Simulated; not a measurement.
# Two attempts at C3H6ClSi (SMILES [H]/[C]=C/[SiH](C)Cl)

Wanted: a single-point energy of C3H6ClSi, ROMP2/STO-3G (accuracy low, 1 point charge).

The calculation is run with an electronic-structure code.

3 further runs of the same task are left out: 1 that didn't finish, 2 set aside as unsound or not needed.

## (1) The system as given

C3H6ClSi: 11 atoms, total charge 0, spin state doublet. SMILES: `[H]/[C]=C/[SiH](C)Cl`. The shape is that of a PBE0-D4/def2-TZVP optimisation. This is one conformer, not always the lowest.

Bond lengths: C1–C2 1.302 Å, C2–Si3 1.863 Å, Si3–C4 1.853 Å, Si3–Cl5 2.067 Å, C1–H6 1.082 Å, C2–H7 1.097 Å, Si3–H8 1.485 Å, C4–H9 1.092 Å, C4–H10 1.093 Å, C4–H11 1.092 Å. Some angles: C1–C2–Si3 121.4°, C2–Si3–C4 112.1°, C2–Si3–Cl5 107.7°, C4–Si3–Cl5 109.7°, C1–C2–H7 120.4°, Si3–C2–H7 118.2°, C2–C1–H6 139.9°, C2–Si3–H8 109.4°, C4–Si3–H8 112.0°, Cl5–Si3–H8 105.7°.

## (2) Try one

Input file molecule.yaml:

```yaml
crystal:
  periodic: [false, false, false]
  atoms:
    - {symbol: C, position_ang: [-0.744900, 1.890800, -0.041400]}
    - {symbol: C, position_ang: [0.005200, 1.249500, 0.807900]}
    - {symbol: Si, position_ang: [0.426700, -0.549400, 0.567000]}
    - {symbol: C, position_ang: [-0.216300, -1.205900, -1.041800]}
    - {symbol: Cl, position_ang: [2.485800, -0.725800, 0.617700]}
    - {symbol: H, position_ang: [-1.167500, 2.874700, -0.194500]}
    - {symbol: H, position_ang: [0.400300, 1.760100, 1.694700]}
    - {symbol: H, position_ang: [-0.071700, -1.332800, 1.725500]}
    - {symbol: H, position_ang: [0.062600, -2.254200, -1.166000]}
    - {symbol: H, position_ang: [-1.306200, -1.129200, -1.070100]}
    - {symbol: H, position_ang: [0.191100, -0.635000, -1.878400]}
basis:
  gaussian:
    orbitals: STO-3G
    point_charges: [{charge: 2, position_ang: [-1.6263, -4.0919, -5.1955]}]
total_charge: -3
hamiltonian: {pseudopotentials: {relativity: none}}
correlation: {method: mp2}
accuracy: low
```

The run is started by

```
$ dft run molecule.yaml --threads 1 --pin off --max-ram 2610MiB --events-out events.jsonl --progress --plain --runs-dir runs
```

Output:

```text
Warning: RAYON_NUM_THREADS=1 ignored (pool sized by the plan → 1); use --threads N
Functional definition: HF
  name "HF"
  exchange = exact_x
  correlation = 0
486 factors; integrals over basis functions are off by at most 2.7e-5 eV
mean field evaluation 1: about -23244.2497 eV, gradient 4.5e1 eV
mean field evaluation 2: about -23244.4607 eV, gradient 4.5e1 eV
mean field evaluation 4: about -23254.4702 eV, gradient 1.9e1 eV
mean field evaluation 8: about -23257.6749 eV, gradient 7.8e-1 eV
mean field evaluation 16: about -23257.6577 eV, gradient 2.2e-6 eV
mean field -23257.65767139 eV, -854.7031548170 hartree, gradient 2.2e-6 eV, S^2 0.000000; 3 other end points of the search recorded, 0 dependent functions left out; unrestricted orbitals would lower it
mean field evaluation 32: about -23258.7696 eV, gradient 6.3e-1 eV
unrestricted determinant -23258.77934277 eV, -854.7443754798 hartree, S^2 0.9347
13 core orbitals not correlated: weight in the atoms' cores, before any rotation towards them, 1.000 or more for the frozen orbitals, at most 0.000 for the correlated occupied ones
reference -23257.65767139 eV, -854.7031548170 hartree; 16, 16 occupied and 10, 10 virtual orbitals, 486 factors
second order -5.49871720 eV of doubles, -0.00000000 eV of singles
Total energy: -23263.15638859 eV, -854.9052289470 hartree
```

It took 0.5 s on 1 thread of Intel Xeon 6975P-C (Granite Rapids), shared host; peak memory 0.1 GiB.

## (3) Reading the log

The run finished; that doesn't make the result usable.

The fault: the charge typed isn't that of the species meant. To mend it: charge 0 in place of -3.

## (4) Second attempt

molecule.yaml, as its differences from that of step 2:

```diff
@@ -18,3 +18,3 @@
     point_charges: [{charge: 2, position_ang: [-1.6263, -4.0919, -5.1955]}]
-total_charge: -3
+magnetization: {spin_polarized: false, initial_magnetization: 1}
 hamiltonian: {pseudopotentials: {relativity: none}}
@@ -22 +22,2 @@
 accuracy: low
+output: {orbitals: {seedname: orbitals}}
```

The run is started by

```
$ dft run molecule.yaml --threads 1 --pin off --max-ram 2610MiB --events-out events.jsonl --progress --plain --runs-dir runs
```

Output:

```text
Warning: RAYON_NUM_THREADS=1 ignored (pool sized by the plan → 1); use --threads N
Functional definition: HF
  name "HF"
  exchange = exact_x
  correlation = 0
484 factors; integrals over basis functions are off by at most 3.2e-5 eV
mean field evaluation 1: about -23287.2047 eV, gradient 1.8e1 eV
mean field evaluation 2: about -23287.3095 eV, gradient 1.8e1 eV
mean field evaluation 4: about -23289.2004 eV, gradient 2.5e0 eV
mean field evaluation 8: about -23289.2257 eV, gradient 1.2e-2 eV
mean field -23289.22568287 eV, -855.8632578415 hartree, gradient 1.3e-6 eV, S^2 0.750000; 0 other end points of the search recorded, 0 dependent functions left out
mean field evaluation 16: about -23289.2511 eV, gradient 2.2e0 eV
13 core orbitals not correlated: weight in the atoms' cores, before any rotation towards them, 1.000 or more for the frozen orbitals, at most 0.000 for the correlated occupied ones
reference -23289.22568287 eV, -855.8632578415 hartree; 15, 14 occupied and 11, 12 virtual orbitals, 484 factors
second order -5.34389686 eV of doubles, -0.02442415 eV of singles
Total energy: -23294.59400388 eV, -856.0605399998 hartree
```

Wall time 0.48 s (1 thread of Intel Xeon 6975P-C (Granite Rapids), shared host); peak memory 0.11 GiB.

## (5) Summary of results

Level: ROMP2/STO-3G (accuracy low, 1 point charge).

| quantity | value |
| --- | --- |
| total energy | -856.06054 Eh |
| correlation energy (13 core orbitals frozen) | -197.3 mEh |
| ⟨S²⟩ of the reference determinant | 0.750 |

In words: The accuracy setting is loose, so the last digits carry no meaning.
